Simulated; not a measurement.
# AlCd: which structure is lowest, part 3 of 3

Aim: relax 2 candidate structures of AlCd by the same steps and rank them by energy.

DFT PBE, scalar-relativistic, plane waves, PAW.

### 8 Full relaxation (candidate B)


input.yaml reads:

```yaml
crystal:
  lattice:
    - [10.2731316986, 0.0, 0.0]
    - [0.0, 4.0658464379, 0.0]
    - [0.0, 0.0, 4.1639485772]
  atoms:
    - { symbol: Al, position: [0.0849936748, 0.25, 0.0031994762] }
    - { symbol: Al, position: [0.9150063252, 0.75, 0.9968005238] }
    - { symbol: Al, position: [0.4150063252, 0.75, 0.5031994762] }
    - { symbol: Al, position: [0.5849936748, 0.25, 0.4968005238] }
    - { symbol: Cd, position: [0.8564670968, 0.25, 0.4959942721] }
    - { symbol: Cd, position: [0.1435329032, 0.75, 0.5040057279] }
    - { symbol: Cd, position: [0.6435329032, 0.75, 0.9959942721] }
    - { symbol: Cd, position: [0.3564670968, 0.25, 0.0040057279] }
basis:
  ecutwfc: 420
kpoints:
  mp_grid: { grid: [4, 10, 10] }
hamiltonian:
  xc: pbe
scf:
  occupations: { method: gaussian, width: 0.1 }
output:
  forces: true
  stress: true
  eigenvalues: true
relax:
  adjacent_minimum: "off"
  f_tol: 0.01
  max_steps: 80
  cell: { stress_tol: 0.05 }
```

The run is started by

```bash
$ dft run input.yaml --threads 1 --pin off --max-ram 2560MiB --backend cpu --events-out ev --progress --plain --runs-dir out
```

Log:

```text
Warning: RAYON_NUM_THREADS=1 ignored (pool sized by the plan → 1); use --threads N
Engine: dft, aarch64-unknown-linux-gnu
Pseudopotentials: kind: paw
Pseudopotential: Al, paw, valence charge 3, recommended cutoff 420 eV (normal), Al.paw
Pseudopotential: Cd, paw, valence charge 20, recommended cutoff 420 eV (normal), Cd.paw
Functional definition: PBE
  parameter kappa = 0.804
  parameter beta = 0.06672455060314922
  exchange = pbe_x(kappa = kappa, mu = beta*pi^2/3)
  correlation = pbe_c(beta = beta)
Crystal: 8 atoms, lattice volume = 173.924 Å³
Basis set: ecut = 420 eV, 3391 PW (Γ), exchange–correlation on 144×60×60 points (8 copies of the dense FFT grid, shifted against one another)
Bands: 56, of which v1, the nominal top of the filled ones, is band 46 counted from 1 (45 counted from 0)
Symmetry: 8 space group operations
Space group: Pnma (ITA 62), of the structure as read, at distance tolerance 5.6e-5 Å
k-points: 108 of 400
Non-local potential: Al, projectors of the file, l = 0: 2, l = 1: 2, l = 2: 1
Non-local potential: Cd, projectors of the file, l = 0: 3, l = 1: 2, l = 2: 2, l = 3: 1
PAW form: soft (Blöchl's): semilocal exchange-correlation on the pseudo side does not see the compensation charge
PAW one-centre angular grid: Al, 110 points (default); XC on 64 Gauss nodes
PAW one-centre angular grid: Cd, 590 points (default); XC on 64 Gauss nodes
Initial density: superposition of atomic densities (neutral atoms: chi_scale 0, normalization atom), corrected by the library's trained network
Initial wavefunctions: pseudopotential atomic-orbital guess
Functional: x = pbe(κ = 0.804, μ = 0.2195149727645171), c = pbe(β = 0.06672455060314922)
SCF iter   1: F=—  HF=-35166.273154 eV  |F-HF|=—  |Δ(HF+E_count)|=         —  Δρ=1.60e-3  dr2=1.27e-2  ethr=1.77e-3  ⟨swp⟩=7.3  Hψ=22738  notcnv=0  defer=9
preconditioner: auto → Kerker (q_TF=auto, 2.454 Å⁻¹)  [metal: Δε(μ)=0.016 eV  Ē_g=9.748 eV  σ=0.100 eV  W_gap=0.09  n_scr=48 (ndim 8)  ℏωp=21.8 eV  f_vac=0.000  D(μ)=3.62/eV (n_scr^D=18)]
SCF iter   2: F=—  HF=-35166.273364 eV  |F-HF|=—  |Δ(HF+E_count)|=   2.10e-4  Δρ=1.06e-3  dr2=5.80e-3  ethr=1.38e-5  ⟨swp⟩=1.8  Hψ=7250  notcnv=0  defer=13
SCF iter   3: F=—  HF=-35166.272254 eV  |F-HF|=—  |Δ(HF+E_count)|=   1.11e-3  Δρ=2.26e-4  dr2=7.93e-5  ethr=6.31e-6  ⟨swp⟩=2.6  Hψ=8787  notcnv=0  defer=13
SCF iter   4: F=—  HF=-35166.272339 eV  |F-HF|=—  |Δ(HF+E_count)|=   8.46e-5  Δρ=8.96e-5  dr2=1.78e-5  ethr=8.62e-8  ⟨swp⟩=2.0  Hψ=9234  notcnv=0  defer=13
SCF iter   5: F=—  HF=-35166.272337 eV  |F-HF|=—  |Δ(HF+E_count)|=   1.91e-6  Δρ=3.57e-5  dr2=2.92e-6  ethr=1.94e-8  ⟨swp⟩=2.0  Hψ=8851  notcnv=0  defer=13
SCF iter   6: F=—  HF=-35166.272337 eV  |F-HF|=—  |Δ(HF+E_count)|=   3.16e-7  Δρ=1.28e-5  dr2=2.86e-7  ethr=3.17e-9  ⟨swp⟩=2.0  Hψ=8873  notcnv=0  defer=13
SCF iter   7: F=-35166.272337 eV  HF=-35166.272337 eV  |F-HF|=6.18e-10  |Δ(HF+E_count)|=   4.66e-8  Δρ=2.97e-6  dr2=1.65e-8  ethr=1.09e-10  ⟨swp⟩=8.6  Hψ=22430  notcnv=0
SCF 1 converged in 7 iterations: F = -35166.272337 eV  dr2 = 1.65e-8
relax step   1: F+E_penalty+E_count = -35166.27233673 eV  Δ(F+E_penalty+E_count) = +0.000e0 eV  max|allowed force component| = 1.391e-1 eV/Å  Δτ_max = 0.0000 Å  P = -0.045 GPa  Ω = 173.924 Å³  (7 SCF iters, dr2 threshold 1.00e-7 eV, accepted)
Crystal: 8 atoms, lattice volume = 174.172 Å³
Basis set: ecut = 420 eV, 3377 PW (Γ), exchange–correlation on 144×60×60 points (8 copies of the dense FFT grid, shifted against one another)
Initial density: handed on by an earlier stage of this run
Initial wavefunctions: those handed on with the density
iter 1 solved again at ethr=1.75e-5 eV; its pass at ethr=3.10e-3 eV (dr2=1.61e-2 eV) is discarded
SCF iter   1: F=—  HF=-35166.373223 eV  |F-HF|=—  |Δ(HF+E_count)|=         —  Δρ=2.77e-3  dr2=1.58e-2  ethr=1.75e-5  ⟨swp⟩=1.4  Hψ=28700  notcnv=0
preconditioner: auto → Kerker (q_TF=auto, 2.453 Å⁻¹)  [metal: Δε(μ)=0.009 eV  Ē_g=9.789 eV  σ=0.100 eV  W_gap=0.05  n_scr=46 (ndim 8)  ℏωp=21.8 eV  f_vac=0.000  D(μ)=2.94/eV (n_scr^D=16)]
SCF iter   2: F=—  HF=-35166.371586 eV  |F-HF|=—  |Δ(HF+E_count)|=   1.64e-3  Δρ=1.75e-3  dr2=6.62e-3  ethr=1.71e-5  ⟨swp⟩=1.0  Hψ=6048  notcnv=0
SCF iter   3: F=—  HF=-35166.370618 eV  |F-HF|=—  |Δ(HF+E_count)|=   9.67e-4  Δρ=2.50e-4  dr2=9.20e-5  ethr=7.20e-6  ⟨swp⟩=2.2  Hψ=9269  notcnv=0
SCF iter   4: F=—  HF=-35166.370638 eV  |F-HF|=—  |Δ(HF+E_count)|=   1.98e-5  Δρ=9.00e-5  dr2=1.72e-5  ethr=1.00e-7  ⟨swp⟩=2.0  Hψ=9256  notcnv=0
SCF iter   5: F=—  HF=-35166.370637 eV  |F-HF|=—  |Δ(HF+E_count)|=   1.45e-6  Δρ=3.62e-5  dr2=2.80e-6  ethr=1.87e-8  ⟨swp⟩=2.8  Hψ=12096  notcnv=0
SCF iter   6: F=-35166.370637 eV  HF=-35166.370637 eV  |F-HF|=1.41e-7  |Δ(HF+E_count)|=   1.09e-7  Δρ=1.45e-5  dr2=3.72e-7  ethr=8.70e-10  ⟨swp⟩=6.1  Hψ=23534  notcnv=0
SCF 2 converged in 6 iterations: F = -35166.370637 eV  dr2 = 3.72e-7
relax step   2: F+E_penalty+E_count = -35166.37063661 eV  Δ(F+E_penalty+E_count) = -9.830e-2 eV  max|allowed force component| = 4.116e-2 eV/Å  Δτ_max = 0.0716 Å  P = -0.127 GPa  Ω = 174.172 Å³  energy of the carried Pulay correction = -8.510e-5 eV  (6 SCF iters, dr2 threshold 8.00e-7 eV, accepted)
Crystal: 8 atoms, lattice volume = 171.786 Å³
Basis set: ecut = 420 eV, 3335 PW (Γ), exchange–correlation on 144×60×60 points (8 copies of the dense FFT grid, shifted against one another)
iter 1 solved again at ethr=3.68e-5 eV; its pass at ethr=3.10e-3 eV (dr2=3.39e-2 eV) is discarded
SCF iter   1: F=—  HF=-35166.377499 eV  |F-HF|=—  |Δ(HF+E_count)|=         —  Δρ=3.61e-3  dr2=3.47e-2  ethr=3.68e-5  ⟨swp⟩=2.0  Hψ=30383  notcnv=0
preconditioner: auto → Kerker (q_TF=auto, 2.459 Å⁻¹)  [metal: Δε(μ)=0.029 eV  Ē_g=9.895 eV  σ=0.100 eV  W_gap=0.16  n_scr=38 (ndim 8)  ℏωp=21.9 eV  f_vac=0.000  D(μ)=3.03/eV (n_scr^D=16)]
SCF iter   2: F=—  HF=-35166.372255 eV  |F-HF|=—  |Δ(HF+E_count)|=   5.24e-3  Δρ=2.20e-3  dr2=1.36e-2  ethr=3.68e-5  ⟨swp⟩=1.0  Hψ=6048  notcnv=0
SCF iter   3: F=—  HF=-35166.369625 eV  |F-HF|=—  |Δ(HF+E_count)|=   2.63e-3  Δρ=4.56e-4  dr2=3.59e-4  ethr=1.48e-5  ⟨swp⟩=2.4  Hψ=9088  notcnv=0
SCF iter   4: F=—  HF=-35166.369524 eV  |F-HF|=—  |Δ(HF+E_count)|=   1.01e-4  Δρ=1.59e-4  dr2=5.26e-5  ethr=3.90e-7  ⟨swp⟩=2.5  Hψ=10835  notcnv=0
SCF iter   5: F=—  HF=-35166.369525 eV  |F-HF|=—  |Δ(HF+E_count)|=   6.37e-7  Δρ=5.04e-5  dr2=4.65e-6  ethr=5.72e-8  ⟨swp⟩=2.2  Hψ=9197  notcnv=0
SCF iter   6: F=-35166.369526 eV  HF=-35166.369526 eV  |F-HF|=8.51e-8  |Δ(HF+E_count)|=   9.74e-7  Δρ=1.39e-5  dr2=3.97e-7  ethr=8.70e-10  ⟨swp⟩=6.5  Hψ=24774  notcnv=0
SCF 3 converged in 6 iterations: F = -35166.369526 eV  dr2 = 3.97e-7
relax step   3: F+E_penalty+E_count = -35166.36952582 eV  Δ(F+E_penalty+E_count) = +1.111e-3 eV  max|allowed force component| = 2.607e-1 eV/Å  Δτ_max = 0.0161 Å  P = +1.010 GPa  Ω = 171.786 Å³  energy of the carried Pulay correction = +7.378e-4 eV  (6 SCF iters, dr2 threshold 8.00e-7 eV, rejected (line search))
[... from here on, the SCF cycles and remarks between the steps are left out ...]
relax step   4: F+E_penalty+E_count = -35166.40721350 eV  Δ(F+E_penalty+E_count) = -3.658e-2 eV  max|allowed force component| = 5.771e-2 eV/Å  Δτ_max = 0.0333 Å  P = -0.215 GPa  Ω = 175.056 Å³  energy of the carried Pulay correction = -3.872e-4 eV  (9 SCF iters, accepted)
relax step   5: F+E_penalty+E_count = -35166.40985338 eV  Δ(F+E_penalty+E_count) = -2.640e-3 eV  max|allowed force component| = 1.822e-2 eV/Å  Δτ_max = 0.0116 Å  P = -0.082 GPa  Ω = 174.795 Å³  energy of the carried Pulay correction = -2.982e-4 eV  (5 SCF iters, dr2 threshold 8.00e-7 eV, accepted)
relax step   6: F+E_penalty+E_count = -35166.41214147 eV  Δ(F+E_penalty+E_count) = -2.288e-3 eV  max|allowed force component| = 1.923e-2 eV/Å  Δτ_max = 0.0107 Å  P = +0.117 GPa  Ω = 174.192 Å³  energy of the carried Pulay correction = -9.184e-5 eV  (5 SCF iters, dr2 threshold 1.21e-7 eV, accepted)
relax step   7: F+E_penalty+E_count = -35166.38452391 eV  Δ(F+E_penalty+E_count) = +2.762e-2 eV  max|allowed force component| = 2.790e-2 eV/Å  Δτ_max = 0.1035 Å  P = +1.503 GPa  Ω = 171.272 Å³  energy of the carried Pulay correction = +9.166e-4 eV  (8 SCF iters, dr2 threshold 1.03e-7 eV, rejected (line search))
relax step   8: F+E_penalty+E_count = -35166.41545785 eV  Δ(F+E_penalty+E_count) = -3.316e-3 eV  max|allowed force component| = 2.256e-2 eV/Å  Δτ_max = 0.0163 Å  P = +0.083 GPa  Ω = 174.401 Å³  energy of the carried Pulay correction = -1.636e-4 eV  (10 SCF iters, accepted)
relax step   9: F+E_penalty+E_count = -35166.42364194 eV  Δ(F+E_penalty+E_count) = -8.184e-3 eV  max|allowed force component| = 1.798e-2 eV/Å  Δτ_max = 0.0232 Å  P = +0.163 GPa  Ω = 174.458 Å³  energy of the carried Pulay correction = -1.828e-4 eV  (6 SCF iters, dr2 threshold 2.66e-7 eV, accepted)
relax step  10: F+E_penalty+E_count = -35166.42630354 eV  Δ(F+E_penalty+E_count) = -2.662e-3 eV  max|allowed force component| = 5.290e-3 eV/Å  Δτ_max = 0.0235 Å  P = +0.200 GPa  Ω = 174.781 Å³  energy of the carried Pulay correction = -2.932e-4 eV  (6 SCF iters, dr2 threshold 4.73e-7 eV, accepted)
relax step  11: F+E_penalty+E_count = -35166.42738113 eV  Δ(F+E_penalty+E_count) = -1.078e-3 eV  max|allowed force component| = 5.914e-3 eV/Å  Δτ_max = 0.0066 Å  P = +0.106 GPa  Ω = 174.937 Å³  energy of the carried Pulay correction = -3.463e-4 eV  (5 SCF iters, dr2 threshold 6.30e-7 eV, accepted)
relax step  12: F+E_penalty+E_count = -35166.42745350 eV  Δ(F+E_penalty+E_count) = -7.236e-5 eV  max|allowed force component| = 2.869e-3 eV/Å  Δτ_max = 0.0019 Å  P = +0.037 GPa  Ω = 175.178 Å³  energy of the carried Pulay correction = -4.285e-4 eV  (5 SCF iters, dr2 threshold 4.64e-8 eV, accepted)
relax step  13: F+E_penalty+E_count = -35166.42743940 eV  Δ(F+E_penalty+E_count) = +1.409e-5 eV  max|allowed force component| = 7.045e-4 eV/Å  Δτ_max = 0.0012 Å  P = +0.001 GPa  Ω = 175.317 Å³  energy of the carried Pulay correction = -4.758e-4 eV  (5 SCF iters, dr2 threshold 9.47e-9 eV, accepted)
Basis set: ecut = 420 eV, 3419 PW (Γ), exchange–correlation on 128×60×60 points (8 copies of the dense FFT grid, shifted against one another)
Initial wavefunctions: pseudopotential atomic-orbital guess (no wavefunctions were taken with the density)
iter 1 solved again at ethr=3.49e-8 eV; its pass at ethr=3.10e-3 eV (dr2=3.21e-5 eV) is discarded
SCF iter   1: F=—  HF=-35166.429585 eV  |F-HF|=—  |Δ(HF+E_count)|=         —  Δρ=1.48e-4  dr2=5.40e-6  ethr=3.49e-8  ⟨swp⟩=3.0  Hψ=38013  notcnv=0
preconditioner: auto → Kerker (q_TF=auto, 2.450 Å⁻¹)  [metal: Δε(μ)=0.046 eV  Ē_g=9.887 eV  σ=0.100 eV  W_gap=0.25  n_scr=38 (ndim 8)  ℏωp=21.7 eV  f_vac=0.000  D(μ)=1.60/eV (n_scr^D=2)]
SCF iter   2: F=—  HF=-35166.429568 eV  |F-HF|=—  |Δ(HF+E_count)|=   1.72e-5  Δρ=7.80e-5  dr2=1.49e-6  ethr=5.86e-9  ⟨swp⟩=2.0  Hψ=7099  notcnv=0
SCF iter   3: F=—  HF=-35166.429573 eV  |F-HF|=—  |Δ(HF+E_count)|=   5.52e-6  Δρ=2.62e-6  dr2=4.51e-9  ethr=1.61e-9  ⟨swp⟩=2.0  Hψ=10559  notcnv=0
SCF iter   4: F=—  HF=-35166.429573 eV  |F-HF|=—  |Δ(HF+E_count)|=   5.84e-9  Δρ=1.00e-6  dr2=8.95e-10  ethr=4.90e-12  ⟨swp⟩=2.0  Hψ=10601  notcnv=0
SCF iter   5: F=—  HF=-35166.429573 eV  |F-HF|=—  |Δ(HF+E_count)|=  8.51e-10  Δρ=3.27e-7  dr2=1.60e-10  ethr=1.00e-12  ⟨swp⟩=2.0  Hψ=9283  notcnv=0
SCF iter   6: F=-35166.429573 eV  HF=-35166.429573 eV  |F-HF|=2.18e-11  |Δ(HF+E_count)|=    0.00e0  Δρ=8.85e-8  dr2=2.56e-11  ethr=1.00e-12  ⟨swp⟩=4.0  Hψ=17652  notcnv=0
SCF 14 converged in 6 iterations: F = -35166.429573 eV  dr2 = 2.56e-11
relax step  14: F+E_penalty+E_count = -35166.42957346 eV  Δ(F+E_penalty+E_count) = -2.134e-3 eV  max|allowed force component| = 9.254e-4 eV/Å  Δτ_max = 0.0000 Å  P = +0.006 GPa  Ω = 175.317 Å³  stress off target by 2.95e-2 GPa  SCF on the basis re-selected at this cell (its energy is not comparable with the rows above)  (6 SCF iters)
basis re-selected at this cell: Δ(F+E_penalty+E_count) = -2.134e-3 eV, ΔP = +0.005 GPa vs the last step (what re-selecting the basis moved, of the pressure what is left beyond the Pulay correction that the steps carried, after the strain that the cell walked since its last selection, with what the two solves' SCF thresholds leave and, on support functions, any second-order correction that the steps lacked; it is no measure of the basis error at this ecutwfc). The dense FFT grid was sized anew with the basis: this SCF ran on 64×30×30 points, the steps before it on 72×30×30, so part of this shift can come from that change (see relax.cell in the input reference). This SCF's stress stands 2.95e-2 GPa from its target on what of the cell is left free (relax.cell.stress_tol is 5.00e-2 GPa) and its largest allowed force component is 9.25e-4 eV/Å (relax.f_tol is 1.00e-2 eV/Å): within both
SCF converged after 6 iterations
Free energy (F): -35166.429573 eV
Harris-Foulkes:  -35166.429573 eV  (|F-HF|=2.18e-11)
Internal energy: -35166.421595 eV  (E = F + TS)
E sigma→0 (E₀):  -35166.425584 eV
Entropy (-TS):   -0.007979 eV (-0.997 meV/atom)
Fermi energy:    9.598548 eV
--- Per-component energies (eV) ---
  E_band       = -1893.265241
  E_kinetic    = 2102.290233
  E_local      = -15342.907196  (includes V_loc(G=0)·N_el)
  E_nonlocal   = 169.495936
  E_hartree    = 7171.223233
  E_xc         = -863.811148
  E_vxc        = -999.713360  (∫ρ·V_xc dr)
  E_paw        = -18195.759103  (= ΣΔE_a)
  E_vpaw       = -2164.877582  (= ΣTr[D̂ρ^β])
  E_aug_tail   = 0.000045  (compensation charges beyond the density's cutoff)
  E_ewald      = -10206.953595
  E_smearing   = -0.007979  (= −TS)
  E_closure    = 0.000000  (closes the sum)
  Σ components = -35166.429573   (vs F -35166.429573, Δ=0.00e0)
--- Forces (eV/Å), atoms counted from 1 ---
  atom   1  Al    -0.00092538    -0.00000000     0.00003162
  atom   2  Al     0.00092538     0.00000000    -0.00003162
  atom   3  Al     0.00092538     0.00000000     0.00003162
  atom   4  Al    -0.00092538    -0.00000000    -0.00003162
  atom   5  Cd     0.00037382     0.00000000    -0.00002870
  atom   6  Cd    -0.00037382    -0.00000000     0.00002870
  atom   7  Cd    -0.00037382    -0.00000000    -0.00002870
  atom   8  Cd     0.00037382     0.00000000     0.00002870
  max |Σ_I F_I| component: 1.73e-17 eV/Å
--- Stress (GPa, compression-positive) ---
       -0.020288       0.000000       0.000000
        0.000000       0.029517       0.000000
        0.000000       0.000000       0.008718
  P = ⅓ Tr σ = 0.0060 GPa (0.060 kbar)
--- Band table (eV; the first three rows and the last of 108) ---
  k-point 0: bands = ["-93.2115", "-93.2115", "-93.2109", "-93.2108", "-54.2688", "-54.2682", "-54.2617", "-54.2611", "-54.2611", "-54.2606", "-54.2554", "-54.2549", "-54.2513", "-54.2508", "-54.2502", "-54.2498", "0.4029", "0.4556", "0.4650", "0.5832", "0.6663", "0.6690", "0.7141", "0.7590", "0.7841", "0.7869", "0.8530", "0.8820", "0.8863", "0.9073", "0.9438", "0.9851", "1.0460", "1.0581", "1.0931", "1.1357", "1.2829", "1.7713", "3.2803", "7.5431", "8.2081", "8.3637", "8.4795", "9.2480", "9.3414", "9.4314", "9.6659", "10.7323", "10.9051", "11.4283", "11.4853", "11.9579", "12.3588", "14.1018", "14.4919", "15.6178"]
  k-point 1: bands = ["-93.2115", "-93.2115", "-93.2109", "-93.2108", "-54.2688", "-54.2682", "-54.2616", "-54.2611", "-54.2611", "-54.2607", "-54.2554", "-54.2549", "-54.2513", "-54.2508", "-54.2502", "-54.2498", "0.4129", "0.4688", "0.4977", "0.5854", "0.6570", "0.6657", "0.7026", "0.7530", "0.7874", "0.8198", "0.8649", "0.8760", "0.8917", "0.9083", "0.9403", "0.9941", "1.0307", "1.0483", "1.0965", "1.1483", "1.2817", "1.8656", "3.3639", "7.3633", "7.6243", "8.3097", "8.4893", "8.6657", "9.1545", "9.3288", "10.3760", "10.7864", "10.8456", "11.5825", "12.0477", "12.0859", "13.2494", "13.7051", "14.5808", "15.2411"]
  k-point 2: bands = ["-93.2115", "-93.2115", "-93.2109", "-93.2108", "-54.2687", "-54.2683", "-54.2616", "-54.2611", "-54.2611", "-54.2607", "-54.2554", "-54.2550", "-54.2513", "-54.2509", "-54.2502", "-54.2499", "0.4410", "0.4723", "0.5502", "0.5905", "0.6360", "0.6556", "0.6914", "0.7546", "0.7926", "0.8498", "0.8842", "0.9127", "0.9250", "0.9316", "0.9419", "0.9994", "1.0009", "1.0379", "1.1399", "1.1730", "1.2779", "2.1380", "3.6138", "6.0632", "7.2554", "7.9895", "8.1240", "8.6067", "8.9293", "9.5631", "10.5669", "10.9380", "11.0450", "11.8710", "12.8396", "12.8644", "13.7542", "14.2995", "14.3985", "14.4316"]
  k-point 107: bands = ["-93.2112", "-93.2112", "-93.2112", "-93.2112", "-54.2666", "-54.2666", "-54.2666", "-54.2666", "-54.2565", "-54.2565", "-54.2565", "-54.2565", "-54.2506", "-54.2506", "-54.2506", "-54.2506", "0.4460", "0.4460", "0.4460", "0.4460", "0.6810", "0.6810", "0.6810", "0.6810", "0.9264", "0.9264", "0.9264", "0.9264", "0.9720", "0.9720", "0.9720", "0.9720", "1.0828", "1.0828", "1.0828", "1.0828", "5.0218", "5.0218", "5.0218", "5.0218", "5.7311", "5.7311", "5.7311", "5.7311", "8.4580", "8.4580", "8.4580", "8.4580", "10.1476", "10.1476", "10.1476", "10.1476", "15.2420", "15.2420", "15.2420", "15.2420"]
--- Relaxed structure (13 steps of the walk, 11 accepted, 1 SCFs on fresh bases) ---
  F+E_penalty+E_count = -35166.42957346 eV   max|allowed force component| = 9.254e-4 eV/Å   (the final SCF, on the basis selected at the relaxed cell)
  cell:  # Å, volume = 175.3166 Å³
    - [9.419667403057684, 0.0, 0.0]
    - [0.0, 4.303929876259997, 0.0]
    - [0.0, 0.0, 4.324364864888182]
  atoms:
    - { symbol: Al, position: [0.08719578951440599, 0.25000000000000006, -3.104088399882775e-6] }
    - { symbol: Al, position: [0.9128042104855941, 0.7500000000000001, 1.0000031040883997] }
    - { symbol: Al, position: [0.4128042104855939, 0.7500000000000001, 0.4999968959116001] }
    - { symbol: Al, position: [0.5871957895144059, 0.25000000000000006, 0.5000031040883998] }
    - { symbol: Cd, position: [0.8743837835003339, 0.25000000000000006, 0.5000046003872056] }
    - { symbol: Cd, position: [0.12561621649966637, 0.7500000000000001, 0.4999953996127943] }
    - { symbol: Cd, position: [0.6256162164996664, 0.7500000000000001, 1.0000046003872052] }
    - { symbol: Cd, position: [0.3743837835003336, 0.25000000000000006, -4.600387205564937e-6] }
```

It took 16 min on 1 thread of Arm Neoverse V1, shared host; peak memory 0.91 GiB.

Step by step:

```csv
step,energy from step 1 (eV/cell),largest force component (eV/Å),pressure (GPa),volume (Å³)
1,0.0000,0.1391,-0.04,173.92
2,-0.0983,0.0412,-0.13,174.17
3,-0.0972,0.2607,1.01,171.79
4,-0.1349,0.0577,-0.21,175.06
5,-0.1375,0.0182,-0.08,174.80
6,-0.1398,0.0192,0.12,174.19
7,-0.1122,0.0279,1.50,171.27
8,-0.1431,0.0226,0.08,174.40
9,-0.1513,0.0180,0.16,174.46
10,-0.1540,0.0053,0.20,174.78
11,-0.1550,0.0059,0.11,174.94
12,-0.1551,0.0029,0.04,175.18
13,-0.1551,0.0007,0.00,175.32
14,-0.1572,0.0009,0.01,175.32
```

Step 1 is the start. Step 14 repeats the geometry before it on a plane-wave basis chosen anew for that cell, so its energy need not be comparable with the rows above. Steps 3, 7 were tried and not accepted.

|  | before | after | change |
| --- | --- | --- | --- |
| a (Å) | 10.273 | 9.420 | -8.3 % |
| b (Å) | 4.066 | 4.304 | +5.9 % |
| c (Å) | 4.164 | 4.324 | +3.9 % |
| volume (Å³/atom) | 21.74 | 21.91 | +0.8 % |
| shortest distance (Å) | 2.680 | 2.705 | +0.9 % |
| space group (0.01 Å) | Pnma | Cmcm | changed |

### 9 Results

What follows sums up all 3 parts. Changes of volume or cell count from the first structure of part 1.

Formation energies count from the elements, computed with the same settings in runs not shown here.

| candidate | start | space group at the end | atoms | volume (Å³/atom) | energy above the lowest (meV/atom) | gap on the mesh (eV) | formation energy (eV/atom) |
| --- | --- | --- | --- | --- | --- | --- | --- |
| B | GeS type (Pnma, No. 62) | Cmcm | 8 | 21.91 | 0.0 | 0.00 | +0.175 |
| A | rock salt type (Fm-3m, No. 225) | Fm-3m | 2 | 23.22 | 175.5 | 0.00 | +0.350 |

What this shows: B (Cmcm) is lowest, 176 meV/atom under A. The ranking holds among these candidates alone. Candidate B ended in another space group than at the start: Pnma to Cmcm. The lowest formation energy here, +0.17 eV/atom, is positive, so the elements lie lower than the structures tried; another structure of the compound can lie lower.
